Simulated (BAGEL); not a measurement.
**CH5Ge (SMILES [CH2][GeH3]) at ROHF/6-31G(d) (density fitting with cc-pvqz-jkfit, spherical functions, property spin gap)**

What is the vertical doublet–quartet gap of CH5Ge at ROHF/6-31G* (density fitting with cc-pvqz-jkfit, spherical functions, property spin gap)? 

The results are computed with BAGEL 1.2.2.

**1. Starting point**

CH5Ge: 7 atoms, total charge 0, spin state doublet. SMILES: `[CH2][GeH3]`. The coordinates come from a PBE0-D4/def2-TZVP relaxation.

Bond lengths: C1–Ge2 1.919 Å, C1–H3 1.084 Å, C1–H4 1.084 Å, Ge2–H5 1.538 Å, Ge2–H6 1.543 Å, Ge2–H7 1.537 Å. Angles: C1–Ge2–H5 110.1°, C1–Ge2–H6 110.8°, C1–Ge2–H7 110.0°, Ge2–C1–H3 122.0°, Ge2–C1–H4 122.0°, H5–Ge2–H6 108.0°, H5–Ge2–H7 109.6°, H6–Ge2–H7 108.2°, H3–C1–H4 116.0°.

**2. The energy at ROHF/6-31G(d) (density fitting with cc-pvqz-jkfit, spherical functions, property spin gap)**

job.json

```json
{ "bagel" : [

{
  "title" : "molecule",
  "basis" : "6-31gs.json",
  "df_basis" : "cc-pvqz-jkfit",
  "angstrom" : "true",
  "geometry" : [
    { "atom" : "C", "xyz" : [   -0.235900,   -1.139500,    0.109200 ] },
    { "atom" : "Ge", "xyz" : [    0.174700,    0.724600,   -0.092900 ] },
    { "atom" : "H", "xyz" : [   -1.173800,   -1.561300,   -0.234100 ] },
    { "atom" : "H", "xyz" : [    0.439600,   -1.826300,    0.606600 ] },
    { "atom" : "H", "xyz" : [   -0.432200,    1.260700,   -1.400600 ] },
    { "atom" : "H", "xyz" : [   -0.409600,    1.545200,    1.075500 ] },
    { "atom" : "H", "xyz" : [    1.698500,    0.928700,   -0.109300 ] }
  ]
},
{
  "title" : "rohf",
  "nopen" : 1
},
{
  "title" : "print",
  "file" : "orbitals.molden",
  "orbitals" : "true"
}

]}
```

The basis set 6-31G* is read from a file made from the Basis Set Exchange's data (not shown).

Launch:

```console
$ BAGEL_NUM_THREADS=1 BAGEL job.json > job.out
```

Log:

```text
* using 1 threads per process

  ===============================================================
  ===============================================================

  *** Geometry ***

  { "atom" : "C", "xyz" : [     -0.445786,     -2.153343,      0.206358 ] },
  { "atom" : "Ge", "xyz" : [      0.330135,      1.369296,     -0.175556 ] },
  { "atom" : "H", "xyz" : [     -2.218161,     -2.950429,     -0.442385 ] },
  { "atom" : "H", "xyz" : [      0.830724,     -3.451207,      1.146308 ] },
  { "atom" : "H", "xyz" : [     -0.816740,      2.382378,     -2.646750 ] },
  { "atom" : "H", "xyz" : [     -0.774032,      2.920005,      2.032400 ] },
  { "atom" : "H", "xyz" : [      3.209700,      1.754989,     -0.206547 ] },

  Number of auxiliary basis functions:      579

  Since a DF basis is specified, we compute 2- and 3-index integrals:
    o Being stored without compression. Storage requirement is 0.015 GB

  Number of basis functions:       56
  Number of electrons      :       43

    * METHOD: MOLECULE                             0.33

  *** Open-shell HF ***

  === Nuclear Repulsion ===
   109.7208259612

      * DIIS with orbital gradients will be used.

  === ROHF iteration (6-31gs.json) ===
      0      -2115.73379676          0.02359068           0.10
      1      -2115.77896307          0.00784847           0.09
      2      -2115.78495114          0.00344262           0.09
      3      -2115.78586312          0.00089990           0.09
      4      -2115.78598698          0.00029522           0.09
      5      -2115.78600917          0.00007302           0.10
      6      -2115.78601183          0.00001426           0.09
      7      -2115.78601288          0.00000505           0.09
      8      -2115.78601302          0.00000133           0.10
      9      -2115.78601302          0.00000079           0.10
     10      -2115.78601302          0.00000044           0.10
     11      -2115.78601302          0.00000016           0.10
     12      -2115.78601302          0.00000005           0.10
     13      -2115.78601302          0.00000001           0.10
     14      -2115.78601302          0.00000000           0.10
    * SCF iteration converged.

    * S^2 (ROHF) is 0.7500

    * Permanent dipole moment:
           (    0.049511,     0.238539,    -0.026026) a.u.

    * METHOD: ROHF                                 1.59

    * METHOD: PRINT                                0.01

  ===============================================================
```

It took 2 s on 1 thread of Arm Neoverse V1, shared host; peak memory 0.093 GiB.

**3. The quartet: the energy at ROHF/6-31G(d) (density fitting with cc-pvqz-jkfit, spherical functions, property spin gap)**

job.json

```json
{ "bagel": [

{
  "title": "molecule",
  "basis": "6-31gs.json",
  "df_basis": "cc-pvqz-jkfit",
  "angstrom": true,
  "geometry": [
    { "atom": "C", "xyz": [      -0.235900,      -1.139500,       0.109200 ] },
    { "atom": "Ge", "xyz": [       0.174700,       0.724600,      -0.092900 ] },
    { "atom": "H", "xyz": [      -1.173800,      -1.561300,      -0.234100 ] },
    { "atom": "H", "xyz": [       0.439600,      -1.826300,       0.606600 ] },
    { "atom": "H", "xyz": [      -0.432200,       1.260700,      -1.400600 ] },
    { "atom": "H", "xyz": [      -0.409600,       1.545200,       1.075500 ] },
    { "atom": "H", "xyz": [       1.698500,       0.928700,      -0.109300 ] }
  ]
},

{
  "title": "rohf",
  "nopen": 3
},

{
  "title": "print",
  "file": "orbitals.molden",
  "orbitals": true
}

]}
```

The basis set 6-31G* is read from a file made from the Basis Set Exchange's data (not shown).

Launch:

```console
$ BAGEL_NUM_THREADS=1 BAGEL job.json > job.out
```

Log:

```text
* using 1 threads per process

  ===============================================================
  ===============================================================

  *** Geometry ***

  { "atom" : "C", "xyz" : [     -0.445786,     -2.153343,      0.206358 ] },
  { "atom" : "Ge", "xyz" : [      0.330135,      1.369296,     -0.175556 ] },
  { "atom" : "H", "xyz" : [     -2.218161,     -2.950429,     -0.442385 ] },
  { "atom" : "H", "xyz" : [      0.830724,     -3.451207,      1.146308 ] },
  { "atom" : "H", "xyz" : [     -0.816740,      2.382378,     -2.646750 ] },
  { "atom" : "H", "xyz" : [     -0.774032,      2.920005,      2.032400 ] },
  { "atom" : "H", "xyz" : [      3.209700,      1.754989,     -0.206547 ] },

  Number of auxiliary basis functions:      579

  Since a DF basis is specified, we compute 2- and 3-index integrals:
    o Being stored without compression. Storage requirement is 0.015 GB

  Number of basis functions:       56
  Number of electrons      :       43

    * METHOD: MOLECULE                             0.33

  *** Open-shell HF ***

  === Nuclear Repulsion ===
   109.7208259612

      * DIIS with orbital gradients will be used.

  === ROHF iteration (6-31gs.json) ===
      0      -2115.33442843          0.02634523           0.10
      1      -2115.40284982          0.01380055           0.10
      2      -2115.42215268          0.00704353           0.11
      3      -2115.42894243          0.00239372           0.11
      4      -2115.43234767          0.00147537           0.10
      5      -2115.43351350          0.00119691           0.10
      6      -2115.43448474          0.00122126           0.10
      7      -2115.43355691          0.00106721           0.10
      8      -2115.43335283          0.00077506           0.10
      9      -2115.43304370          0.00053646           0.11
     10      -2115.43373894          0.00039931           0.10
     11      -2115.43396056          0.00035379           0.10
     12      -2115.43461727          0.00031916           0.10
     13      -2115.43499436          0.00026707           0.10
     14      -2115.43520466          0.00020933           0.10
     15      -2115.43538434          0.00019151           0.10
     16      -2115.43548496          0.00015772           0.10
     17      -2115.43559486          0.00013472           0.10
     18      -2115.43567760          0.00009407           0.10
     19      -2115.43565329          0.00010162           0.10
     20      -2115.43563942          0.00007984           0.10
     21      -2115.43563373          0.00005669           0.11
     22      -2115.43563211          0.00003989           0.11
     23      -2115.43562754          0.00002791           0.11
     24      -2115.43563434          0.00002498           0.10
     25      -2115.43563303          0.00002178           0.10
     26      -2115.43563548          0.00001911           0.10
     27      -2115.43563907          0.00001729           0.10
     28      -2115.43564320          0.00001746           0.10
     29      -2115.43564639          0.00001684           0.10
     30      -2115.43564486          0.00001310           0.10
     31      -2115.43564400          0.00001105           0.10
     32      -2115.43564273          0.00001006           0.10
     33      -2115.43564104          0.00000925           0.10
     34      -2115.43564606          0.00000738           0.10
     35      -2115.43564614          0.00000516           0.10
     36      -2115.43564924          0.00000333           0.10
     37      -2115.43564843          0.00000265           0.11
     38      -2115.43564829          0.00000291           0.10
     39      -2115.43564790          0.00000239           0.10
     40      -2115.43564786          0.00000129           0.11
     41      -2115.43564803          0.00000075           0.11
     42      -2115.43564804          0.00000041           0.10
     43      -2115.43564804          0.00000028           0.11
     44      -2115.43564805          0.00000023           0.11
     45      -2115.43564805          0.00000019           0.10
     46      -2115.43564808          0.00000017           0.10
     47      -2115.43564804          0.00000015           0.11
     48      -2115.43564803          0.00000014           0.11
     49      -2115.43564800          0.00000015           0.10
     50      -2115.43564802          0.00000013           0.10
     51      -2115.43564810          0.00000010           0.10
     52      -2115.43564803          0.00000007           0.10
     53      -2115.43564802          0.00000005           0.10
     54      -2115.43564801          0.00000004           0.11
     55      -2115.43564801          0.00000002           0.10
     56      -2115.43564800          0.00000001           0.10
     57      -2115.43564800          0.00000001           0.10
    * SCF iteration converged.

    * S^2 (ROHF) is 3.7500

    * Permanent dipole moment:
           (   -0.174811,     0.609716,     0.428184) a.u.

    * METHOD: ROHF                                 6.10

    * METHOD: PRINT                                0.01

  ===============================================================
```

Wall time 6.6 s (1 thread of Arm Neoverse V1, shared host); peak memory 0.093 GiB.

**4. What came out**

Level: ROHF/6-31G* (density fitting with cc-pvqz-jkfit, spherical functions, property spin gap).

```
                                        quantity           value
                run 1, ROHF/6-31G*: total energy  -2115.78601 Eh
               run 1, ROHF/6-31G*: dipole moment          0.62 D
                        run 1, ROHF/6-31G*: ⟨S²⟩           0.750
                           quartet: total energy  -2115.43565 Eh
                          quartet: dipole moment          1.95 D
                                   quartet: ⟨S²⟩           3.750
vertical energy of the quartet above the doublet        9.534 eV
```

At this shape the quartet lies 9.53 eV (920 kJ/mol) above the doublet.
